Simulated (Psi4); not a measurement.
**ZnNH3 (SMILES [NH2][ZnH]), step by step**

Wanted: a single-point energy (HF-3c/MINIX), then a saddle-point search (HF-3c/MINIX) of ZnNH3. 

The results are computed with Psi4 1.11.

### Step 1. The system as given

The species is ZnNH3 (5 atoms), meant as a singlet with charge 0. SMILES: `[NH2][ZnH]`. The coordinates come from a PBE0-D4/def2-TZVP relaxation.

Bond lengths: N1–Zn2 1.817 Å, N1–H3 1.009 Å, N1–H4 1.009 Å, Zn2–H5 1.523 Å. Angles: N1–Zn2–H5 176.2°, Zn2–N1–H3 119.9°, Zn2–N1–H4 119.9°, H3–N1–H4 108.6°.

### Step 2. The energy at HF-3c/MINIX (density fitting) (run 1)

Input file calc.dat:

```
memory 1.6 GB

molecule geom {
  0 1
  N     -0.144000    -0.833800    -0.065600
  Zn     0.344900     0.915600    -0.097400
  H     -1.046100    -1.111100    -0.422600
  H      0.073200    -1.402700     0.739000
  H      0.822000     2.358500    -0.194900
  symmetry c1
}


e, wfn = energy("hf-3c", return_wfn=True)
```

Launch:

```
$ psi4 -n 1 calc.dat calc.out
```

calc.out, cut to the lines that bear on the results:

```text
[...]
  Running in c1 symmetry.
[...]
  Nuclear repulsion =   93.442171476906012
[...]
  Multiplicity = 1
[...]
  Nalpha       = 20
  Nbeta        = 20
[...]
    Number of basis functions: 29
[...]
   @DF-RHF iter   1: -1832.11879587915723   -7.03470e+00   6.02535e-02 ADIIS/DIIS
[...]
   @DF-RHF iter   8: -1833.18823107515368   -2.78187e-08   6.58150e-07 DIIS
[...]
    Orbital Energies [Eh]
    ---------------------
    Doubly Occupied:
       1A   -353.312259     2A    -44.386169     3A    -38.963153
       4A    -38.962790     5A    -38.959032     6A    -15.103867
       7A     -5.669758     8A     -3.877150     9A     -3.876367
      10A     -3.871563    11A     -0.971953    12A     -0.821265
      13A     -0.821264    14A     -0.818838    15A     -0.818375
      16A     -0.802228    17A     -0.500891    18A     -0.445694
      19A     -0.320781    20A     -0.259887
[...]
  @DF-RHF Final Energy: -1833.18823107515368
   => Energetics <=
    Nuclear Repulsion Energy =             93.4421714769060117
    One-Electron Energy =               -2746.1211519913613301
    Two-Electron Energy =                 819.4972918590491417
    Total Energy =                      -1833.1882310751536806
[...]
 Multipole Moments:
 ------------------------------------------------------------------------------------
     Multipole            Electronic (a.u.)      Nuclear  (a.u.)        Total (a.u.)
 ------------------------------------------------------------------------------------
 L = 1.  Multiply by 2.5417464519 to convert [e a0] to [Debye]
 Dipole X            :          1.0568412           -1.1997346           -0.1428934
 Dipole Y            :          3.6617224           -3.0214175            0.6403049
 Dipole Z            :         -0.0987798            0.3973563            0.2985765
 Magnitude           :                                                    0.7208029
[...]
```

It took 3.6 s on 1 thread of AMD EPYC 7B13 (Zen 3), shared host; peak memory 0.21 GiB.

### Step 3. A transition-state search at HF-3c/MINIX (density fitting, full hess every 0) (run 2)

Input file job.in:

```
memory 1600 mb

molecule geom {
  0 1
  N
  Zn 1 R2
  H 1 R3 2 A3
  H 1 R4 3 A4 2 D4
  H 2 R5 4 A5 1 D5

  R2 = 1.81671
  R3 = 1.009023
  A3 = 119.93651
  R4 = 1.009061
  A4 = 108.63975
  D4 = 143.30908
  R5 = 1.522856
  A5 = 163.06606
  D5 = -177.84391
  symmetry c1
}

set {
  reference rks
  opt_type ts
  full_hess_every 0
  geom_maxiter 40
}

energy_value, wavefunction = optimize('hf-3c', return_wfn=True)
print_variables()
```

Launch:

```
$ psi4 -i job.in -o job.out -n 1
```

job.out:

```text
Psi4 1.11 release

gradient() will perform analytic gradient computation.

   => Loading Basis Set <=

    Name: MINIX
    Role: ORBITAL
    Keyword: BASIS

   => HF3C: Empirical Dispersion <=

        s6 =       1.000000
        s8 =       0.877700
        a1 =       0.417100
        a2 =       2.914900

         ---------------------------------------------------------
                                   SCF
                              RKS Reference
                        1 Threads,   1525 MiB Core
         ---------------------------------------------------------

  ==> Geometry <==

    Molecular point group: c1
    Full point group: C1

    Geometry (in Angstrom), charge = 0, multiplicity = 1:

       Center              X                  Y                   Z               Mass
    ------------   -----------------  -----------------  -----------------  -----------------
         N            0.006149223460    -0.003440811254    -1.463617804676    14.003074004430
         ZN           0.006149223460    -0.003440811254     0.353092195324    63.929142010000
         H            0.006149223460     0.870957257145    -1.967160685183     1.007825032230
         H           -0.565138178988    -0.665534819601    -1.967072201455     1.007825032230
         H            0.083487161382     0.060645617288     1.872632313179     1.007825032230

  Running in c1 symmetry.

  Rotational constants: A =     11.14686  B =      0.34064  C =      0.33251 [cm^-1]
  Rotational constants: A = 334174.32827  B =  10212.24229  C =   9968.53973 [MHz]
  Nuclear repulsion =   93.442446148756545

  Charge       = 0
  Multiplicity = 1
  Electrons    = 40
  Nalpha       = 20
  Nbeta        = 20

  ==> Algorithm <==

  SCF Algorithm Type is DF.
  DIIS enabled.
  MOM disabled.
  Fractional occupation disabled.
  Guess Type is SAD.
  Energy threshold   = 1.00e-08
  Density threshold  = 1.00e-08
  Integral threshold = 1.00e-12

[... 61 lines left out ...]
                           Total Energy        Delta E     RMS |[F,P]|
[... 3 lines left out ...]
   @DF-RKS iter   2: -1832.36405506214510   -2.48230e-01   6.54577e-02 DIIS/ADIIS
[... 2 lines left out ...]
   @DF-RKS iter   5: -1833.18820175692667   -3.82539e-04   2.20166e-04 DIIS/ADIIS
[... 2 lines left out ...]
   @DF-RKS iter   8: -1833.18824997416368   -3.70012e-08   8.63423e-07 DIIS
[... 2 lines left out ...]
   @DF-RKS iter  11: -1833.18824997570732   -4.54747e-13   3.01975e-09 DIIS
[... 29 lines left out ...]
  @DF-RKS Final Energy: -1833.18824997570732
[... 5 lines left out ...]
    Two-Electron Energy =                 819.4979331768315660
[... 16 lines left out ...]
 Dipole Y            :         -0.1875016            0.2622147            0.0747130
[... 194 lines left out ...]
   @DF-RKS iter SAD: -1825.04214741991723   -1.82504e+03   0.00000e+00
[... 2 lines left out ...]
   @DF-RKS iter   3: -1833.17727590081086   -8.19196e-01   6.41316e-03 DIIS/ADIIS
[... 2 lines left out ...]
   @DF-RKS iter   6: -1833.18824868808133   -5.22333e-05   3.73246e-05 DIIS
[... 2 lines left out ...]
   @DF-RKS iter   9: -1833.18824997428328   -1.66460e-09   2.06278e-07 DIIS
[... 2 lines left out ...]
  Energy and wave function converged.
[... 32 lines left out ...]
    Nuclear Repulsion Energy =             93.4424461487565452
[... 2 lines left out ...]
    Total Energy =                      -1833.1882499743533117
[... 16 lines left out ...]
 Dipole Z            :          3.8118467           -3.2392917            0.5725550
[... 17 lines left out ...]
  ==> Geometry <==

    Molecular point group: c1
    Full point group: C1

    Geometry (in Angstrom), charge = 0, multiplicity = 1:

       Center              X                  Y                   Z               Mass
    ------------   -----------------  -----------------  -----------------  -----------------
         N            0.006149223460    -0.003440811254    -1.463617804676    14.003074004430
         ZN           0.006149223460    -0.003440811254     0.353092195324    63.929142010000
         H            0.006149223460     0.870957257145    -1.967160685183     1.007825032230
         H           -0.565138178988    -0.665534819601    -1.967072201455     1.007825032230
         H            0.083487161382     0.060645617288     1.872632313179     1.007825032230

  Nuclear repulsion =   93.442446148756545

  ==> Basis Set <==

  Basis Set: MINIX
    Blend: MINIX
    Number of shells: 15
    Number of basis functions: 29
    Number of Cartesian functions: 31
    Spherical Harmonics?: true
    Max angular momentum: 2

  ==> DFJKGrad: Density-Fitted SCF Gradients <==

    Gradient:                    2
    J tasked:                  Yes
    K tasked:                  Yes
    wK tasked:                  No
    Integrals threads:           1
    Memory [MiB]:             1144
    Schwarz Cutoff:          1E-12
    Fitting Condition:       1E-10

   => Auxiliary Basis Set <=

  Basis Set: (MINIX AUX)
    Blend: DEF2-UNIVERSAL-JKFIT
    Number of shells: 101
    Number of basis functions: 395
    Number of Cartesian functions: 530
    Spherical Harmonics?: true
    Max angular momentum: 6

RuntimeError: Engine::lmax_exceeded -- angular momentum limit exceeded

Printing out the relevant lines from the Psithon --> Python processed input file:
    core.IO.set_default_namespace("geom")
    core.set_global_option("REFERENCE", "rks")
    core.set_global_option("OPT_TYPE", "ts")
    core.set_global_option("FULL_HESS_EVERY", 0)
    core.set_global_option("GEOM_MAXITER", 40)
--> energy_value, wavefunction = optimize('hf-3c', return_wfn=True)
    print_variables()

!-----------------------------------------------------------!
!                                                           !
!  Engine::lmax_exceeded -- angular momentum limit exceeded !
!                                                           !
!-----------------------------------------------------------!

    Psi4 run time: 0:00:03.67
```

It took 4.8 s on 1 thread of AMD EPYC 7B13 (Zen 3), shared host; peak memory 0.27 GiB.

The run ended with an error.

### Step 4. What came out

```
                         quantity                value
 run 1, HF-3c/MINIX: total energy       -1833.18823 Eh
run 1, HF-3c/MINIX: dipole moment               1.83 D
  run 1, HF-3c/MINIX: HOMO energy             -7.07 eV
  run 1, HF-3c/MINIX: LUMO energy              3.86 eV
run 1, HF-3c/MINIX: HOMO–LUMO gap             10.93 eV
               run 2, HF-3c/MINIX  no result (crashed)
```

1 of the 2 runs did not end normally.
